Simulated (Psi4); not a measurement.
# A workflow on SnH3OF (SMILES [OH][SnH2][F])

Aim: a geometry optimisation (singlet SnH3OF, B3LYP/def2-SVPD), then a single-point energy (doublet SnH3OF+, UB3LYP/def2-SVPD), then a structure relaxation (doublet SnH3OF+, UB3LYP/def2-SVPD), then the energy (doublet SnH3OF−, UB3LYP/def2-SVPD), then a structure relaxation (doublet SnH3OF−, UB3LYP/def2-SVPD) of FH3OSn. 

Program for the calculation: Psi4 1.11.

### 1 Starting point

SnH3OF has 6 atoms, charge 0, and is taken as a singlet. As SMILES, `[OH][SnH2][F]`. The coordinates come from a PBE0-D4/def2-TZVP relaxation. This is one conformer, not always the lowest. The run starts from this shape.

Bond lengths: O1–Sn2 1.948 Å, Sn2–F3 1.922 Å, O1–H4 0.960 Å, Sn2–H5 1.701 Å, Sn2–H6 1.692 Å. Angles: O1–Sn2–F3 105.3°, O1–Sn2–H5 111.8°, O1–Sn2–H6 106.0°, F3–Sn2–H5 104.3°, F3–Sn2–H6 107.5°, Sn2–O1–H4 114.0°, H5–Sn2–H6 120.8°.

### 2 A structure relaxation at B3LYP/def2-SVPD (density fitting, core potential) (run 1)

input.inp reads:

```
memory 1600 MB

molecule system {
  0 1
  O
  Sn 1 1.948363
  F 2 1.921818 1 105.29803
  H 1 0.960012 2 114.00826 3 -61.06827
  H 2 1.700645 3 104.31635 1 -117.88762
  H 2 1.691663 5 120.78172 3 120.89324
  units angstrom
  symmetry c1
}


e_tot, wfn = opt("b3lyp/def2-SVPD", return_wfn=True)
```

On the command line:

```
$ psi4 input.inp input.out -n 1
```

input.out, cut to the lines that bear on the results:

```text
[...]
  Running in c1 symmetry.
[...]
  Nuclear repulsion =  145.590411261386890
[...]
  Multiplicity = 1
[...]
  Nalpha       = 21
  Nbeta        = 21
[...]
    Number of basis functions: 102
[...]
   @DF-RKS iter   1:  -390.75410773079625   -1.21165e+00   9.54413e-03 ADIIS/DIIS
[...]
   @DF-RKS iter   7:  -391.14460933544933   -7.38964e-13   2.23846e-09 DIIS
[...]
  @DF-RKS Final Energy:  -391.14460933544933
   => Energetics <=
    Nuclear Repulsion Energy =            142.5837083279510580
    One-Electron Energy =                -905.2166382775167222
    Two-Electron Energy =                 402.4965883233489308
    DFT Exchange-Correlation Energy =     -31.0082677092326229
    Empirical Dispersion Energy =           0.0000000000000000
    VV10 Nonlocal Energy =                  0.0000000000000000
    Total Energy =                       -391.1446093354493314
[...]
  -Total Gradient:
     Atom            X                  Y                   Z
    ------   -----------------  -----------------  -----------------
       1       -0.000044434211    -0.000034563233     0.000012312414
       2        0.000021191857     0.000058299601     0.000027419015
       3       -0.000048939686     0.000053796876     0.000067395280
       4        0.000029340364    -0.000008947139     0.000046033277
       5       -0.000012458152     0.000021716554     0.000022931320
       6       -0.000005576202     0.000069873711    -0.000015553474
[...]
    Final optimized geometry and variables:
    Molecular point group: c1
    Full point group: C1
    Geometry (in Angstrom), charge = 0, multiplicity = 1:
    O
    SN            1    1.992790
    F             2    1.968523      1  105.716967
    H             1    0.965280      2  114.944016      3  -60.419881
    H             2    1.709584      3  104.059930      1 -118.048446
    H             2    1.701257      5  121.500711      3  120.820971
    Psi4 run time: 0:00:53.66
[...]
```

Standard output:

```text
Optimizer: Optimization complete!
```

Run time: 56 s. Hardware: 1 thread of Intel Xeon Platinum 8259CL at 2.50GHz (Skylake/Cascade Lake), shared host; peak memory 0.64 GiB.

Steps, from the record of the run:

```tsv
step	energy from the first frame kept (eV)	largest force (eV/Å)
0	0.0000	1.1964
1	-0.0450	0.3561
2	-0.0515	0.0464
3	-0.0516	0.0116
4	-0.0517	0.0063
5	-0.0517	0.0051
```

After the run. Bond lengths: O1–Sn2 1.993 Å, Sn2–F3 1.969 Å, O1–H4 0.965 Å, Sn2–H5 1.710 Å, Sn2–H6 1.701 Å. Angles: O1–Sn2–F3 105.7°, O1–Sn2–H5 111.9°, O1–Sn2–H6 105.3°, F3–Sn2–H5 104.1°, F3–Sn2–H6 107.3°, Sn2–O1–H4 114.9°, H5–Sn2–H6 121.5°.

### 3 The doublet cation: a single-point energy at UB3LYP/def2-SVPD (density fitting, core potential) (run 2)

fh3osn.xyz reads:

```xyz
6
FH3OSn
O     -1.453699    -0.341186    -0.440153
Sn     0.302146     0.261143     0.284707
F      1.446694    -1.340265     0.308944
H     -1.421624    -0.707457    -1.332668
H      1.102409     1.327436    -0.785468
H     -0.002458     0.688678     1.902948
```

job.py reads:

```python
import psi4

psi4.set_memory(1600000000)
psi4.set_num_threads(1)
psi4.core.set_output_file('psi4.out', False)

with open('fh3osn.xyz') as f:
    atoms = ''.join(f.readlines()[2:])
molecule = psi4.geometry('1 2\n' + atoms + 'symmetry c1')

options = {'reference': 'uks'}
psi4.set_options(options)

E = psi4.energy('b3lyp/def2-SVPD', molecule=molecule)
print(f'b3lyp/def2-SVPD energy: {E:.10f} Eh')
```

On the command line:

```
$ python job.py
```

psi4.out, cut to the lines that bear on the results:

```text
[...]
    !!!  WARNING: ECP capability is in beta. Please check occupations closely.  !!!
[...]
  Running in c1 symmetry.
[...]
  Nuclear repulsion =  142.583695507124105
[...]
  Multiplicity = 2
[...]
  Nalpha       = 21
  Nbeta        = 20
[...]
    Number of basis functions: 102
[...]
   @DF-UKS iter   1:  -390.37477872281067   -8.44760e-01   8.74831e-03 DIIS/ADIIS
[...]
   @DF-UKS iter  14:  -390.72764424905745   -1.44938e-07   7.77109e-07 DIIS
[...]
   @S^2 Observed:                7.612132897E-01
[...]
  @DF-UKS Final Energy:  -390.72764424905745
   => Energetics <=
    Nuclear Repulsion Energy =            142.5836955071241050
    One-Electron Energy =                -894.4717155264002031
    Two-Electron Energy =                 391.8862524408590389
    DFT Exchange-Correlation Energy =     -30.7258766706403357
    Empirical Dispersion Energy =           0.0000000000000000
    VV10 Nonlocal Energy =                  0.0000000000000000
    Total Energy =                       -390.7276442490574482
[...]
```

The script printed:

```text
b3lyp/def2-SVPD energy: -390.7276442491 Eh
```

Wall time 15 s (1 thread of Intel Xeon Platinum 8259CL at 2.50GHz (Skylake/Cascade Lake), shared host); peak memory 0.58 GiB.

[end of part 1 of 4]
